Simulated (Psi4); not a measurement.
# Si4H10 (SMILES [SiH3][SiH]([SiH3])[SiH3]): wB97X/6-31G(d) (spherical functions)

What is the vertical ionisation energy of Si4H10 at wB97X/6-31G* (spherical functions)? 

Program for the calculation: Psi4 1.11.

1 further run of the same task is left out (set aside as unsound or not needed). Runs told in other sessions of the task aren't counted.

## Step 1: The structure to begin with

Si4H10: 14 atoms, total charge 0, spin state singlet. SMILES: `[SiH3][SiH]([SiH3])[SiH3]`. The coordinates come from a PBE0-D4/def2-TZVP relaxation.

Bond lengths: Si1–Si2 2.337 Å, Si2–Si3 2.337 Å, Si2–Si4 2.337 Å, Si1–H5 1.488 Å, Si1–H6 1.488 Å, Si1–H7 1.488 Å, Si2–H8 1.492 Å, Si3–H9 1.488 Å, Si3–H10 1.488 Å, Si3–H11 1.488 Å, Si4–H12 1.488 Å, Si4–H13 1.488 Å, Si4–H14 1.488 Å. Some angles: Si1–Si2–Si3 109.6°, Si1–Si2–Si4 109.6°, Si3–Si2–Si4 109.6°, Si1–Si2–H8 109.3°, Si3–Si2–H8 109.3°, Si4–Si2–H8 109.3°, Si2–Si1–H5 110.8°, Si2–Si1–H6 110.8°, Si2–Si1–H7 109.2°, Si2–Si3–H9 109.2°.

## Step 2: The energy at wB97X/6-31G(d) (spherical functions)

Input file job.inp:

```
memory 2200 MB

molecule {
  Si    -1.586600     0.449770    -1.468220
  Si    -0.437700    -0.033320     0.509060
  Si     1.124000     1.651140     0.941090
  Si     0.660040    -2.085920     0.297480
  H     -2.588800    -0.607930    -1.768740
  H     -2.287510     1.758070    -1.365710
  H     -0.615640     0.517850    -2.593590
  H     -1.409520    -0.107160     1.639330
  H      2.091010     1.722300    -0.187470
  H      1.875310     1.366450     2.193260
  H      0.452630     2.971990     1.075490
  H      1.404530    -2.417500     1.542160
  H      1.628750    -2.008150    -0.829180
  H     -0.310500    -3.177580     0.015050
  symmetry c1
  no_reorient
  no_com
}

set {
  basis 6-31G*
  puream true
  e_convergence 1e-09
  d_convergence 1e-08
  scf_type pk
  dft_radial_points 99
  dft_spherical_points 590
}

e_tot, wfn = energy("wb97x", return_wfn=True)
```

The run is started by

```sh
$ psi4 -i job.inp -o job.out -n 1
```

job.out:

```text
Psi4 1.11 release

   => Loading Basis Set <=

    Name: 6-31G*
    Role: ORBITAL
    Keyword: BASIS

         ---------------------------------------------------------
                                   SCF
                              RKS Reference
                        1 Threads,   2098 MiB Core
         ---------------------------------------------------------

  ==> Geometry <==

    Molecular point group: c1
    Full point group: C1

    Geometry (in Angstrom), charge = 0, multiplicity = 1:

       Center              X                  Y                   Z               Mass
    ------------   -----------------  -----------------  -----------------  -----------------
         SI          -1.586600000000     0.449770000000    -1.468220000000    27.976926534650
         SI          -0.437700000000    -0.033320000000     0.509060000000    27.976926534650
         SI           1.124000000000     1.651140000000     0.941090000000    27.976926534650
         SI           0.660040000000    -2.085920000000     0.297480000000    27.976926534650
         H           -2.588800000000    -0.607930000000    -1.768740000000     1.007825032230
         H           -2.287510000000     1.758070000000    -1.365710000000     1.007825032230
         H           -0.615640000000     0.517850000000    -2.593590000000     1.007825032230
         H           -1.409520000000    -0.107160000000     1.639330000000     1.007825032230
         H            2.091010000000     1.722300000000    -0.187470000000     1.007825032230
         H            1.875310000000     1.366450000000     2.193260000000     1.007825032230
         H            0.452630000000     2.971990000000     1.075490000000     1.007825032230
         H            1.404530000000    -2.417500000000     1.542160000000     1.007825032230
         H            1.628750000000    -2.008150000000    -0.829180000000     1.007825032230
         H           -0.310500000000    -3.177580000000     0.015050000000     1.007825032230

  Running in c1 symmetry.

  Rotational constants: A =      0.06276  B =      0.06276  C =      0.03484 [cm^-1]
  Rotational constants: A =   1881.64697  B =   1881.56893  C =   1044.61722 [MHz]
  Nuclear repulsion =  328.836297667382382

  Charge       = 0
  Multiplicity = 1
  Electrons    = 66
  Nalpha       = 33
  Nbeta        = 33

  ==> Algorithm <==

  SCF Algorithm Type is PK.
  DIIS enabled.
  MOM disabled.
  Fractional occupation disabled.
  Guess Type is SAD.
  Energy threshold   = 1.00e-09
  Density threshold  = 1.00e-08
  Integral threshold = 1.00e-12

  ==> Primary Basis <==

  Basis Set: 6-31G*
    Blend: 6-31G*
    Number of shells: 52
    Number of basis functions: 92
    Number of Cartesian functions: 96
    Spherical Harmonics?: true
    Max angular momentum: 2

  ==> DFT Potential <==

   => LibXC <=

    Version 7.1.2

   => Composite Functional: WB97X <=

    wB97X Hyb-GGA Exchange-Correlation Functional

    Deriv               =              1
    GGA                 =           TRUE
    Meta                =          FALSE

    Exchange Hybrid     =           TRUE
    MP2 Hybrid          =          FALSE

   => Exchange-Correlation Functionals <=

    1.0000   wB97X range-separated functional

   => Exact (HF) Exchange <=

    0.8423            HF,LR [omega = 0.3000]
    0.1577               HF

   => LibXC Density Thresholds  <==

    XC_HYB_GGA_XC_WB97X:  1.00E-14

   => Molecular Quadrature <=

    Radial Scheme          =       TREUTLER
    Pruning Scheme         =           NONE
    Nuclear Scheme         =       TREUTLER

    Blocking Scheme        =         OCTREE
    BS radius alpha        =              1
    Pruning alpha          =              1
    Radial Points          =             99
    Spherical Points       =            590
    Total Points           =         768639
    Total Blocks           =           5354
    Max Points             =            256
    Max Functions          =             89
    Weights Tolerance      =       1.00E-15

  ==> Integral Setup <==

  Using in-core PK algorithm.
   Calculation information:
      Number of atoms:                  14
      Number of AO shells:              52
      Number of primitives:            148
      Number of atomic orbitals:        96
      Number of basis functions:        92

      Integral cutoff                 1.00e-12
      Number of threads:                 1

  Performing in-core PK
  Using 27458343 doubles for integral storage.
  We computed 768521 shell quartets total.
  Whereas there are 950131 unique shell quartets.

  Computing range-separated integrals for PK
  We computed 768521 wK shell quartets total.
  Whereas there are 950131 wK unique shell quartets.

  ==> DiskJK: Disk-Based J/K Matrices <==

    J tasked:                  Yes
    K tasked:                  Yes
    wK tasked:                 Yes
    Omega:               3.000E-01
    Memory [MiB]:              546
    Schwarz Cutoff:          1E-12

  Cached 50.0% of DFT collocation blocks in 0.753 [GiB].

  Minimum eigenvalue in the overlap matrix is 4.5883137122E-03.
  Reciprocal condition number of the overlap matrix is 9.6757306947E-04.
    Using symmetric orthogonalization.

  ==> Pre-Iterations <==

  SCF Guess: Superposition of Atomic Densities via on-the-fly atomic UHF (no occupation information).

   -------------------------
    Irrep   Nso     Nmo
   -------------------------
     A         92      92
   -------------------------
    Total      92      92
   -------------------------

  ==> Iterations <==

                        Total Energy        Delta E     RMS |[F,P]|

   @RKS iter SAD: -1162.90033719394705   -1.16290e+03   0.00000e+00
   @RKS iter   1: -1163.83281303205945   -9.32476e-01   2.02061e-03 DIIS/ADIIS
   @RKS iter   2: -1163.86736287857070   -3.45498e-02   7.97014e-04 DIIS/ADIIS
   @RKS iter   3: -1163.87201728756941   -4.65441e-03   1.98610e-04 DIIS/ADIIS
   @RKS iter   4: -1163.87263651593958   -6.19228e-04   5.28927e-05 DIIS
   @RKS iter   5: -1163.87266519199693   -2.86761e-05   6.78254e-06 DIIS
   @RKS iter   6: -1163.87266579953302   -6.07536e-07   1.66411e-06 DIIS
   @RKS iter   7: -1163.87266583660607   -3.70731e-08   4.28989e-07 DIIS
   @RKS iter   8: -1163.87266584028112   -3.67504e-09   1.00698e-07 DIIS
   @RKS iter   9: -1163.87266584048098   -1.99861e-10   1.63037e-08 DIIS
   @RKS iter  10: -1163.87266584048666   -5.68434e-12   2.18005e-09 DIIS
  Energy and wave function converged.

  ==> Post-Iterations <==

   Electrons on quadrature grid:
      Ntotal   =   66.0000041959 ; deviation = 4.196e-06

    Orbital Energies [Eh]
    ---------------------

    Doubly Occupied:

       1A    -66.110883     2A    -66.110882     3A    -66.110871
       4A    -66.103676     5A     -5.378070     6A     -5.378069
       7A     -5.378041     8A     -5.371379     9A     -3.732919
      10A     -3.732917    11A     -3.732917    12A     -3.732895
      13A     -3.732894    14A     -3.732893    15A     -3.732862
      16A     -3.732861    17A     -3.732858    18A     -3.726267
      19A     -3.726056    20A     -3.726056    21A     -0.718985
      22A     -0.661632    23A     -0.661631    24A     -0.584211
      25A     -0.475924    26A     -0.463781    27A     -0.463767
      28A     -0.452912    29A     -0.452892    30A     -0.448742
      31A     -0.417562    32A     -0.373439    33A     -0.373435

    Virtual:

      34A      0.074998    35A      0.077562    36A      0.077615
      37A      0.097558    38A      0.099619    39A      0.099734
      40A      0.160535    41A      0.160563    42A      0.189756
      43A      0.213893    44A      0.214401    45A      0.215557
      46A      0.215655    47A      0.265564    48A      0.268840
      49A      0.268846    50A      0.310045    51A      0.323202
      52A      0.323209    53A      0.342710    54A      0.342724
      55A      0.363382    56A      0.364051    57A      0.395943
      58A      0.405471    59A      0.405489    60A      0.545870
      61A      0.546068    62A      0.584965    63A      0.585113
      64A      0.592606    65A      0.672928    66A      0.697242
      67A      0.697246    68A      0.742558    69A      0.742633
      70A      0.763916    71A      0.783523    72A      0.783530
      73A      0.793359    74A      0.803737    75A      0.803757
      76A      0.804492    77A      0.817254    78A      0.881366
      79A      0.881417    80A      0.896195    81A      1.017754
      82A      1.017764    83A      1.165582    84A      1.247941
      85A      1.247955    86A      1.264527    87A      1.264541
      88A      1.266868    89A      1.294436    90A      1.308976
      91A      1.310203    92A      1.310239

    Final Occupation by Irrep:
              A
    DOCC [    33 ]
    NA   [    33 ]
    NB   [    33 ]

  @RKS Final Energy: -1163.87266584048666

   => Energetics <=

    Nuclear Repulsion Energy =            328.8362976673823823
    One-Electron Energy =               -2266.7372950931285231
    Two-Electron Energy =                 839.2252780123003504
    DFT Exchange-Correlation Energy =     -65.1969464270410555
    Empirical Dispersion Energy =           0.0000000000000000
    VV10 Nonlocal Energy =                  0.0000000000000000
    Total Energy =                      -1163.8726658404866612

Computation Completed

Properties will be evaluated at   0.000000,   0.000000,   0.000000 [a0]

Properties computed using the SCF density matrix

 Multipole Moments:

 ------------------------------------------------------------------------------------
     Multipole            Electronic (a.u.)      Nuclear  (a.u.)        Total (a.u.)
 ------------------------------------------------------------------------------------

 L = 1.  Multiply by 2.5417464519 to convert [e a0] to [Debye]
 Dipole X            :          5.8722360           -5.9023328           -0.0300968
 Dipole Y            :          0.4479788           -0.4502839           -0.0023052
 Dipole Z            :         -6.8291112            6.8641278            0.0350166
 Magnitude           :                                                    0.0462309

 ------------------------------------------------------------------------------------

	total time  =         20 seconds =       0.33 minutes

    Psi4 run time: 0:00:20.60
```

It took 22 s on 1 thread of Intel Xeon 6975P-C (Granite Rapids), shared host; peak memory 1.2 GiB.

(Part 1 of 2 ends here.)
